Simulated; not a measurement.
# RaCu2Ge2 (ThCr2Si2 type): equation of state

The task here is to estimate one member of a computed series from the others.

Program: an electronic-structure code. Level of theory: DFT PBE, scalar-relativistic, plane waves, PAW. These are calculated values, not measurements.

2 further runs of the same task are left out: 2 that didn't finish.

### The structure to begin with

It takes space group I4/mmm (No. 139, tetragonal). The conventional cell has a = 4.405 Å, b = 4.405 Å, c = 11.417 Å, α = 90.00°, β = 90.00°, γ = 90.00°. Ra (site symmetry 4/mmm) has 10 Ge at 3.55 to 4.02 Å and 8 Cu at 3.61 Å as nearest neighbours. Cu (site symmetry -4m2) has 4 Ge at 2.49 Å as nearest neighbours. Ge (site symmetry 4mm) is surrounded by 4 Cu at 2.49 Å.

Structure file:

```xyz
5
Lattice="-2.2027 2.2027 5.7085 2.2027 -2.2027 5.7085 2.2027 2.2027 -5.7085" Properties=species:S:1:pos:R:3 pbc="T T T"
Ra    0.0000    0.0000    0.0000
Cu    0.0000    2.2027    2.8543
Cu    2.2027    0.0000    2.8543
Ge    0.0000    0.0000    4.0162
Ge    0.0000    0.0000    7.4009
```

This cell comes from an earlier session at PBE: 22.158 Å³/atom at 0.15 GPa, on a 10×10×10 mesh.

Volume factors to run: 0.980, 1.020, 0.960, 1.040, 1.070, 1.100, 0.945.

The first run:

Input file input.yaml:

```yaml
crystal:
  lattice:
    - [-2.1879286967, 2.1879286967, 5.6702274648]
    - [2.1879286967, -2.1879286967, 5.6702274648]
    - [2.1879286967, 2.1879286967, -5.6702274648]
  atoms:
    - { symbol: Ra, position: [0.0, 0.0, 0.0] }
    - { symbol: Cu, position: [0.75, 0.25, 0.5] }
    - { symbol: Cu, position: [0.25, 0.75, 0.5] }
    - { symbol: Ge, position: [0.3517680493, 0.3517680493, 0.0] }
    - { symbol: Ge, position: [0.6482319507, 0.6482319507, 0.0] }
basis:
  ecutwfc: 600
  ecutrho_ratio: 5
kpoints:
  mp_grid: { grid: [10, 10, 10] }
hamiltonian:
  xc: pbe
scf:
  occupations: { method: gaussian, width: 0.05 }
output:
  forces: true
  stress: true
  eigenvalues: true
relax:
  f_tol: 0.01
  max_steps: 40
  cell: { stress_tol: 0.1, fix: [volume] }
```

Among the steps run: Volume × 0.980; At 1.020 of the relaxed volume; Volume × 0.960; Volume × 1.040; Scaling the volume by 1.070; At 1.100 of the relaxed volume; At 0.945 of the relaxed volume.

One table of the session follows, with a row left open; its other results are not shown here.

It belongs to the step «The fit». 

```
volume (Å³/atom)  energy (meV/atom)  pressure (GPa)
          20.939               8.84            2.44
          21.272               4.74            1.57
          21.715               1.47            0.99
          22.158               0.00            0.15
          22.601               0.72           -0.68
          23.044                  ?               ?
          23.709              11.65           -2.42
          24.374              23.52           -3.27
```

Estimate the missing values for volume (Å³/atom) = 23.044.

Worked estimate for «energy (meV/atom)». A straight line through the neighbours (22.601, 0.72) and (23.709, 11.65) gives 0.72 + (11.65 − 0.72) × (23.044 − 22.601) / (23.709 − 22.601) = 5.09; a parabola fitted to 4 rows on both sides gives 3.73.

The run gave: energy (meV/atom): 3.65; pressure (GPa): -1.42. In «energy (meV/atom)» the line misses by +1.44 and the parabola by +0.08.

Wall times with 5 atoms in the input, where recorded: PBE single point, 2 min; PBE fixed-volume relaxation (7 runs), 2 to 2.9 min each. They ran on 4 threads (processor not recorded). Each time covers all that its run computed. The program was a development build.
